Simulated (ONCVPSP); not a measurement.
# Pseudopotential generation for Ra: ONCV, PBE

Aim: build the potential from the settings below, then test how well it stands in for the atom: other configurations, scattering, ghost states and the plane-wave cutoff that it needs.

The numbers are computed with ONCVPSP 4.0.1.1 (patched build) (PBE, scalar-relativistic, spin-unpolarised reference atom).

## (1) Settings

The settings as typed:

| Property | Result |
| --- | --- |
| element | radium (Ra, Z = 88) |
| type | optimised norm-conserving Vanderbilt (ONCV) |
| frozen core | [Xe] 4f14 5d10 |
| valence charge | 10 |
| reference configuration | 6s2 6p6 7s2 |
| partial waves | 6s+7s: rc 2.50 bohr, ncon 4, nbas 8, qcut 5.3 1/bohr, 2 projectors; 6p: rc 3.50 bohr, ncon 3, nbas 8, qcut 3.6 1/bohr, 2 projectors, debl 2.9 Ha; d scattering state at 0.32 Ha: rc 3.50 bohr, ncon 4, nbas 7, qcut 3.2 1/bohr, 2 projectors, debl 3.3 Ha; f scattering state at 0.06 Ha: rc 3.25 bohr, ncon 4, nbas 7, qcut 3.6 1/bohr, 2 projectors, debl 1.1 Ha |
| local potential | polynomial inside 2.10 bohr (lpopt 5, dvloc0 6 Ha) |
| core correction | Teter function fitted to the true core (icmod 2), fcfact 0.35 |

## (2) Generation

Input file Ra.dat:

```
# ATOM AND REFERENCE CONFIGURATION
# atsym  z   nc   nv     iexc    psfile
  Ra 88.00   13    3        4      upf
#
#   n    l    f
    1    0    2.00
    2    0    2.00
    2    1    6.00
    3    0    2.00
    3    1    6.00
    3    2   10.00
    4    0    2.00
    4    1    6.00
    4    2   10.00
    4    3   14.00
    5    0    2.00
    5    1    6.00
    5    2   10.00
    6    0    2.00
    6    1    6.00
    7    0    2.00
#
# PSEUDOPOTENTIAL AND OPTIMIZATION
# lmax
    3
#
#   l,   rc,      ep,       ncon, nbas, qcut
    0    2.50    0.00    4    8    5.30
    1    3.50    0.00    3    8    3.60
    2    3.50    0.32    4    7    3.20
    3    3.25    0.06    4    7    3.60
#
# LOCAL POTENTIAL
# lloc, lpopt,  rc(5),   dvloc0
    4    5    2.10    6.00
#
# VANDERBILT-KLEINMAN-BYLANDER PROJECTORs
# l, nproj, debl
    0    2    3.90
    1    2    2.90
    2    2    3.30
    3    2    1.10
#
# MODEL CORE CHARGE
# icmod, fcfact, rcfact
    2    0.35    0.85
#
# LOG DERIVATIVE ANALYSIS
# epsh1, epsh2, depsh
   -3.00    5.00    0.02
#
# OUTPUT GRID
# rlmax, drl
    6.00    0.01
#
# TEST CONFIGURATIONS
# ncnf
    4
# nvcnf
#   n    l    f
    3
    6    0    2.00
    6    1    6.00
    7    0    1.00
#
    3
    6    0    2.00
    6    1    6.00
    7    0    0.00
#
    3
    6    0    2.00
    6    1    6.00
    7    0    1.50
#
    3
    6    0    1.00
    6    1    6.00
    7    0    2.00
#
```

Run with:

```console
$ oncvpsp.x < Ra.dat > Ra.out
```

The output, Ra.out (without the consistency checks and plot data):

```text
ONCVPSP  (Optimized Norm-Conservinng Vanderbilt PSeudopotential)
scalar-relativistic version 4.0.1.1, modified

#   n    l    f        energy (Ha)
    1    0    2.00    -3.8309009E+03
    2    0    2.00    -7.0402255E+02
    2    1    6.00    -5.9288558E+02
    3    0    2.00    -1.7463542E+02
    3    1    6.00    -1.4342973E+02
    3    2   10.00    -1.1457413E+02
    4    0    2.00    -4.2846105E+01
    4    1    6.00    -3.2640982E+01
    4    2   10.00    -2.1766859E+01
    4    3   14.00    -1.0014265E+01
    5    0    2.00    -8.9099918E+00
    5    1    6.00    -5.8659073E+00
    5    2   10.00    -2.5431269E+00
    6    0    2.00    -1.2849717E+00
    6    1    6.00    -6.0928112E-01
    7    0    2.00    -1.2059893E-01

Reference configufation results
  iterations    23
  all-electron total energy (Ha)   -2.49743103D+04

Begin loop to  construct optimized pseudo wave functions
and semi-local pseudopoentials for all angular momenta

Calculating optimized projector #   1

 for l=   0

    Fraction of norm inside rc  0.926717
    Optimizing pswf for qcut=   5.30 a_B^-1,  ecut=  14.07 Ha
    Residual kinetic energy error=  3.64D-07 Ha

    Energy error per electron        Cutoff
         Ha          eV             Ha
         0.01000     0.27211        6.91
         0.00100     0.02721        9.14
         0.00010     0.00272       10.86
         0.00001     0.00027       12.31

Calculating optimized projector #   2

 for l=   0

    Fraction of norm inside rc  0.054924
    Optimizing pswf for qcut=   5.30 a_B^-1,  ecut=  14.07 Ha
    Residual kinetic energy error=  3.51D-07 Ha

    Energy error per electron        Cutoff
         Ha          eV             Ha
         0.01000     0.27211        5.23
         0.00100     0.02721        8.22
         0.00010     0.00272       10.39
         0.00001     0.00027       12.04

   Wellstate for l =  1  n = 10
     eigenvalue =   2.2907
     asymptotic potential =   2.7907
     half-point radius =  6.4541

Calculating optimized projector #   1

 for l=   1

    Fraction of norm inside rc  0.957254
    Optimizing pswf for qcut=   3.60 a_B^-1,  ecut=   6.49 Ha
    Residual kinetic energy error=  4.87D-08 Ha

    Energy error per electron        Cutoff
         Ha          eV             Ha
         0.01000     0.27211        2.76
         0.00100     0.02721        3.71
         0.00010     0.00272        4.59
         0.00001     0.00027        5.17

Calculating optimized projector #   2

 for l=   1

    Fraction of norm inside rc  0.154527
    Optimizing pswf for qcut=   3.60 a_B^-1,  ecut=   6.49 Ha
    Residual kinetic energy error=  1.14D-05 Ha

    Energy error per electron        Cutoff
         Ha          eV             Ha
         0.01000     0.27211        3.80
         0.00100     0.02721        4.43
         0.00010     0.00272        5.42
         0.00001     0.00027        7.70

WARNING wellstate: moderately localized bound state found for n= 6 l=  2
WARNING scattering state with energy  0.05000000
WARNING will be used for the first projector

   Wellstate for l =  2  n =  7
     eigenvalue =   0.0500
     asymptotic potential =   0.5500
     half-point radius = 24.9372

   Wellstate for l =  2  n = 10
     eigenvalue =   3.3500
     asymptotic potential =   3.8500
     half-point radius =  5.8499

Calculating optimized projector #   1

 for l=   2

    Fraction of norm inside rc  0.105125
    Optimizing pswf for qcut=   3.20 a_B^-1,  ecut=   5.11 Ha
    Residual kinetic energy error=  1.19D-06 Ha

    Energy error per electron        Cutoff
         Ha          eV             Ha
         0.01000     0.27211        1.60
         0.00100     0.02721        2.75
         0.00010     0.00272        3.65
         0.00001     0.00027        4.54

Calculating optimized projector #   2

 for l=   2

    Fraction of norm inside rc  0.175937
    Optimizing pswf for qcut=   3.20 a_B^-1,  ecut=   5.11 Ha
    Residual kinetic energy error=  1.59D-02 Ha

    Energy error per electron        Cutoff
         Ha          eV             Ha
         0.01000     0.27211        5.53
         0.00100     0.02721        6.82
         0.00010     0.00272        9.20
         0.00001     0.00027       19.42

   Wellstate for l =  3  n =  5
     eigenvalue =   0.0600
     asymptotic potential =   0.5600
     half-point radius = 28.2455

   Wellstate for l =  3  n =  7
     eigenvalue =   1.1600
     asymptotic potential =   1.6600
     half-point radius =  5.6904

Calculating optimized projector #   1

 for l=   3

    Fraction of norm inside rc  0.042744
    Optimizing pswf for qcut=   3.60 a_B^-1,  ecut=   6.49 Ha
    Residual kinetic energy error=  4.87D-04 Ha

    Energy error per electron        Cutoff
         Ha          eV             Ha
         0.01000     0.27211        3.83
         0.00100     0.02721        5.89
         0.00010     0.00272       14.85
         0.00001     0.00027       19.16

Calculating optimized projector #   2

 for l=   3

    Fraction of norm inside rc  0.341804
    Optimizing pswf for qcut=   3.60 a_B^-1,  ecut=   6.49 Ha
    Residual kinetic energy error=  1.47D-01 Ha

    Energy error per electron        Cutoff
         Ha          eV             Ha
         0.01000     0.27211       18.54
         0.00100     0.02721       24.35
         0.00010     0.00272       27.68
         0.00001     0.00027       38.00

Construct Vanderbilt / Kleinmman-Bylander projectors

B matrix Hermiticity error, ll=   0
   1   2    8.2327E-05

  Orthonormal projector coefficients -4.5218E+01 -1.8279E+00

B matrix Hermiticity error, ll=   1
   1   2   -1.8545E-04

  Orthonormal projector coefficients -1.6864E+00  6.2671E-01

B matrix Hermiticity error, ll=   2
   1   2    4.6851E-05

  Orthonormal projector coefficients -1.5385E+00  4.6457E-01

B matrix Hermiticity error, ll=   3
   1   2   -1.5421E-05

  Orthonormal projector coefficients -3.6672E+00 -1.5279E+00

Model core correction analysis
  based on d2Exc/dn_idn_j

d2excae - all-electron derivatives

   -2.335909D-02   -1.855409D-02   -1.455308D-03
   -1.855395D-02   -2.065963D-02   -3.320317D-03
   -1.454799D-03   -3.318882D-03   -2.393811D-02

d2excps - pseudofunction derivatives with no core correction

   -3.365635D-02   -2.458115D-02   -2.327708D-03
   -2.458238D-02   -2.255258D-02   -3.960602D-03
   -2.327402D-03   -3.959154D-03   -2.409522D-02

rms 2nd derivative error    4.529548E-03

amplitude prefactor, scale prefactor
   12.0665    1.1442

d2excps - pseudofunction derivatives with core correction

   -2.292060D-02   -1.864809D-02   -1.373777D-03
   -1.864813D-02   -1.938700D-02   -3.418936D-03
   -1.373240D-03   -3.417463D-03   -2.400234D-02

rms 2nd derivative error    4.553894E-04

Pseudoatom total energy  -24.650516

Diagnostic tests using Vanderbilt-Kleinman-Bylander pseudopotentials
  1 or more projectors used as specified by nproj input data

   l    rcore       rmatch      e in        delta e   norm test  slope test

   0   2.5113049   2.5875535  -1.2849717   0.0000017   1.0001147   1.0001136
   0   2.5113049   2.5875535  -0.1205989   0.0000011   1.0000244   1.0000197

   1   3.5106405   3.6172311  -0.6092811   0.0000000   1.0000266   1.0000252
   1   3.5106405   3.6172311   2.2907189  -0.0000049   1.0000659   1.0000659

   2   3.5106405   3.6172311   0.0500000   0.0000001   1.0000196   1.0000196
   2   3.5106405   3.6172311   3.3500000   0.0000315   1.0000385   1.0000385

   3   3.2674623   3.3666696   0.0600000   0.0000004   1.0000529   1.0000529
   3   3.2674623   3.3666696   1.1600000   0.0000067   1.0000734   1.0000734

 Testing for bound ghosts
   n   l    E NL Schr. Eq   E Basis Diag.   E Cutoff

       0                      -37.018482     41.90  WARNING - GHOST(-)
   1   0       -1.284970       -1.284966     41.90
   2   0       -0.120598       -0.096317     41.90

   2   1       -0.609281       -0.609237     24.74

   3   2       -0.048261       -0.045863     21.02

 Testing for highly-localized positive-energy ghosts
       l    <radius>/rc     E Basis Diag.   E Cutoff

Test configuration 0

   n   l     f        eae           eps        diff
   1   0  2.0000-3830.90094581
   2   0  2.0000 -704.02254607
   2   1  6.0000 -592.88558064
   3   0  2.0000 -174.63541542
   3   1  6.0000 -143.42973143
   3   2 10.0000 -114.57413411
   4   0  2.0000  -42.84610549
   4   1  6.0000  -32.64098220
   4   2 10.0000  -21.76685889
   4   3 14.0000  -10.01426514
   5   0  2.0000   -8.90999178
   5   1  6.0000   -5.86590726
   5   2 10.0000   -2.54312686
   6   0  2.0000   -1.28497173   -1.28497002    1.72D-06
   6   1  6.0000   -0.60928112   -0.60928109    2.84D-08
   7   0  2.0000   -0.12059893   -0.12059780    1.13D-06

    Total energies and differences
      AE_ref= -2.49743103D+04  AE_tst= -2.49743103D+04  dif=  0.00D+00
      PS_ref= -2.46505161D+01  PS_tst= -2.46505161D+01  dif=  2.34D-13
      PSP excitation error= -2.34D-13

Test configuration 1

   n   l     f        eae           eps        diff
   1   0  2.0000-3831.11208771
   2   0  2.0000 -704.23353264
   2   1  6.0000 -593.09655715
   3   0  2.0000 -174.84636500
   3   1  6.0000 -143.64067711
   3   2 10.0000 -114.78508317
   4   0  2.0000  -43.05696922
   4   1  6.0000  -32.85182607
   4   2 10.0000  -21.97768594
   4   3 14.0000  -10.22508493
   5   0  2.0000   -9.12050053
   5   1  6.0000   -6.07626928
   5   2 10.0000   -2.75315950
   6   0  2.0000   -1.49371631   -1.49360122    1.15D-04
   6   1  6.0000   -0.81570177   -0.81558638    1.15D-04
   7   0  1.0000   -0.28321674   -0.28315093    6.58D-05

    Total energies and differences
      AE_ref= -2.49743103D+04  AE_tst= -2.49741101D+04  dif=  2.00D-01
      PS_ref= -2.46505161D+01  PS_tst= -2.44503754D+01  dif=  2.00D-01
      PSP excitation error= -1.20D-05

Test configuration 2

   n   l     f        eae           eps        diff
   1   0  2.0000-3831.35967005
   2   0  2.0000 -704.48080411
   2   1  6.0000 -593.34380972
   3   0  2.0000 -175.09355671
   3   1  6.0000 -143.88786117
   3   2 10.0000 -115.03227425
   4   0  2.0000  -43.30398702
   4   1  6.0000  -33.09880451
   4   2 10.0000  -22.22463120
   4   3 14.0000  -10.47201574
   5   0  2.0000   -9.36681515
   5   1  6.0000   -6.32229822
   5   2 10.0000   -2.99855427
   6   0  2.0000   -1.73618819   -1.73568911    4.99D-04
   6   1  6.0000   -1.05320931   -1.05270311    5.06D-04

    Total energies and differences
      AE_ref= -2.49743103D+04  AE_tst= -2.49737372D+04  dif=  5.73D-01
      PS_ref= -2.46505161D+01  PS_tst= -2.40776149D+01  dif=  5.73D-01
      PSP excitation error=  1.16D-04

Test configuration 3

   n   l     f        eae           eps        diff
   1   0  2.0000-3831.00144089
   2   0  2.0000 -704.12298099
   2   1  6.0000 -592.98601152
   3   0  2.0000 -174.73583655
   3   1  6.0000 -143.53015106
   3   2 10.0000 -114.67455501
   4   0  2.0000  -42.94649373
   4   1  6.0000  -32.74136276
   4   2 10.0000  -21.86723292
   4   3 14.0000  -10.11463637
   5   0  2.0000   -9.01024266
   5   1  6.0000   -5.96610098
   5   2 10.0000   -2.64319147
   6   0  2.0000   -1.38455332   -1.38451489    3.84D-05
   6   1  6.0000   -0.70798001   -0.70794277    3.72D-05
   7   0  1.5000   -0.19930253   -0.19928594    1.66D-05

    Total energies and differences
      AE_ref= -2.49743103D+04  AE_tst= -2.49742305D+04  dif=  7.97D-02
      PS_ref= -2.46505161D+01  PS_tst= -2.45707822D+01  dif=  7.97D-02
      PSP excitation error= -1.01D-05

Test configuration 4

   n   l     f        eae           eps        diff
   1   0  2.0000-3831.34560918
   2   0  2.0000 -704.46381046
   2   1  6.0000 -593.32678248
   3   0  2.0000 -175.07599288
   3   1  6.0000 -143.87026621
   3   2 10.0000 -115.01464411
   4   0  2.0000  -43.28545777
   4   1  6.0000  -33.08004329
   4   2 10.0000  -22.20563766
   4   3 14.0000  -10.45290350
   5   0  2.0000   -9.34363369
   5   1  6.0000   -6.29729358
   5   2 10.0000   -2.96724007
   6   0  1.0000   -1.66052864   -1.66111882   -5.90D-04
   6   1  6.0000   -0.95204031   -0.95509956   -3.06D-03
   7   0  2.0000   -0.33432124   -0.33429035    3.09D-05

    Total energies and differences
      AE_ref= -2.49743103D+04  AE_tst= -2.49728420D+04  dif=  1.47D+00
      PS_ref= -2.46505161D+01  PS_tst= -2.31813994D+01  dif=  1.47D+00
      PSP excitation error= -8.63D-04
```

It took 9 s on 1 thread of Neoverse-N1, shared host.

The projector energies used in the d channel were 0.050, 3.350 Ha; the program set a typed value aside.

All-electron and pseudo partial waves u(r) = r·R(r), from the program's wave files:

```
r (bohr)    6s AE   6s PS
   0.175   0.0051  0.0358
   0.350   0.1525  0.0972
   0.525  -0.4537  0.1997
   0.700  -0.3935  0.3420
   0.875   0.0495  0.5070
   1.050   0.4885  0.6672
   1.225   0.7769  0.7948
   1.400   0.9093  0.8696
   1.575   0.9264  0.8846
   1.750   0.8715  0.8456
   1.925   0.7787  0.7676
   2.100   0.6715  0.6684
   2.275   0.5644  0.5640
   2.450   0.4654  0.4653
   2.625   0.3782  0.3781
   2.800   0.3039  0.3038
   2.975   0.2420  0.2420
   3.150   0.1915  0.1914
   3.325   0.1506  0.1506
   3.500   0.1180  0.1180
   3.675   0.0921  0.0921
   3.850   0.0717  0.0716
   4.025   0.0556  0.0556
   4.200   0.0431  0.0431
   4.375   0.0333  0.0333
   4.550   0.0257  0.0257
```

Densities times 4π (e/bohr³); a dash where the program caps the true core:

```
r (bohr)  pseudo valence  true core  model core
   0.175          0.1593          –       25.21
   0.525            0.87          –       19.02
   0.875           1.877          –       10.66
   1.225           2.326      7.093       4.263
   1.575           1.941      1.174       1.125
   1.925            1.24     0.1911      0.1623
   2.275          0.6812     0.0314     0.00651
   2.625          0.3524   0.005227   0.0003122
   2.975          0.1851   0.000882   0.0003013
   3.325          0.1053  0.0001509   1.739e-07
   3.675          0.0667  2.622e-05   2.468e-05
   4.025         0.04612  4.587e-06   2.544e-06
   4.375         0.03351  8.206e-07   1.938e-06
```

## (3) Transferability, from the output's test configurations

Energies count from the reference configuration 6s2 6p6 7s2; the error is all-electron less pseudo.

```csv
valence configuration,charge,ΔE all-electron (eV),error AE − PS (meV)
6s2 6p6 7s1,+1,5.446,-0.3
6s2 6p6 7s0,+2,15.593,+3.2
6s2 6p6 7s1.5,+0.5,2.169,-0.3
6s1 6p6 7s2,+1,39.953,-23
```

## (4) Does it scatter like the atom?

Taken from the files of the generation run. The phase is arctan(r·R′/R) of the radial function R, unwrapped, with energies in Ha. A pole is an energy at which the radial function vanishes at the test radius. The pseudo phase is shifted by a multiple of π to meet the all-electron one at the reference energy. Levels narrower than the energy grid can be missing from the poles. The last column is the largest difference on the grid between −0.5 and +0.5 Ha.

| channel | radius (bohr) | reference (Ha) | poles AE | poles PS | window around the reference with phases within 0.05 rad (Ha) | largest difference near zero (rad) |
| --- | --- | --- | --- | --- | --- | --- |
| s | 2.54 | -0.12 | -1.02, 3.32 | -1.02, 3.31 | the whole range | 0.000 |
| p | 3.55 | -0.61 | -0.53, 1.47, 4.52 | -0.53, 1.45, 4.12 | below 0.1 | 0.122 |
| d | 3.55 | 0.05 | -2.54, 0.35, 2.48 | 0.35, 2.47 | -2.5 to 1.0 | 0.003 |
| f | 3.31 | 0.06 | 0.28, 1.87, 4.68 | 0.28, 1.93 | below 2.4 | 0.005 |

Phases (rad) along the scan:

```
E (Ha)    p AE    p PS    s AE    s PS
 -2.98   1.433   1.433   1.320   1.320
 -2.54   1.418   1.418   1.265   1.265
 -2.10   1.396   1.396   1.140   1.140
 -1.66   1.362   1.362   0.449   0.449
 -1.22   1.293   1.292  -1.414  -1.414
 -0.78   0.809   0.804  -1.674  -1.674
 -0.34  -1.778  -1.781  -1.817  -1.817
  0.10  -2.325  -2.375  -2.020  -2.020
  0.54  -4.243  -4.283  -2.606  -2.606
  0.98  -4.590  -4.600  -3.895  -3.896
  1.42  -4.703  -4.707  -4.368  -4.369
  1.86  -4.788  -4.790  -4.528  -4.529
  2.30  -4.934  -4.934  -4.609  -4.610
  2.74  -6.194  -6.330  -4.661  -4.662
  3.18  -7.616  -7.652  -4.701  -4.702
  3.62  -7.757  -7.784  -4.736  -4.737
  4.06  -7.814  -7.846  -4.771  -4.774
  4.50  -7.852  -7.903  -4.814  -4.819
  4.94  -7.888  -8.003  -4.875  -4.885
```

## (5) Convergence and ghost test

Read off the output, the cutoffs (Ha) at which the residual kinetic energy of the hardest occupied pseudo-wave falls to 1 and 0.1 mHa per electron: 9.1 Ha and 11 Ha.

The program's own ghost test: GHOST(-) flagged for s at -1007.3 eV; no localised positive-energy state flagged.

Cutoff (Ha) at which the first wave of each channel reaches a given error (Ha per electron):

```
  error     s    p    d     f
1.0e-02   6.9  2.8  1.6   3.8
3.2e-03   8.2  3.3  2.2   5.0
1.0e-03   9.1  3.7  2.7   5.9
3.2e-04  10.2  4.2  3.2   7.6
1.0e-04  10.9  4.6  3.6  14.9
3.2e-05  11.6  4.9  4.1  17.4
1.0e-05  12.3  5.2  4.5  19.2
```

## (6) Outcome

```
                                                quantity                     value
  cutoffs for 1 and 0.1 mHa per electron, occupied waves          9.1 Ha and 11 Ha
                                            bound ghosts          s at -1007.32 eV
                                          GHOST(+) flags        none at low energy
                            largest test error (AE − PS)  -23 meV, for 6s1 6p6 7s2
largest phase difference near zero energy, channels read                 0.122 rad
 rms error of d²Exc/dn², without and with the model core         4.53 and 0.46 mHa
                 projector energies reset by the program        d: 0.050, 3.350 Ha
```

In words: It has a bound ghost (s), a state that the atom doesn't have, and that rules the file out. The worst unpolarised test, 6s1 6p6 7s2, is off by 23 meV on 40.0 eV; by total energies transferability rates as good. Atomic tests can pass in spite of a ghost, since they solve only for the levels asked. It counts as soft on the atom at that tolerance, with 9.1 Ha needed at the looser tolerance. Near zero energy the largest phase difference among the channels read is 0.12 rad, in the p channel. All of this concerns the isolated atom, not yet a solid.
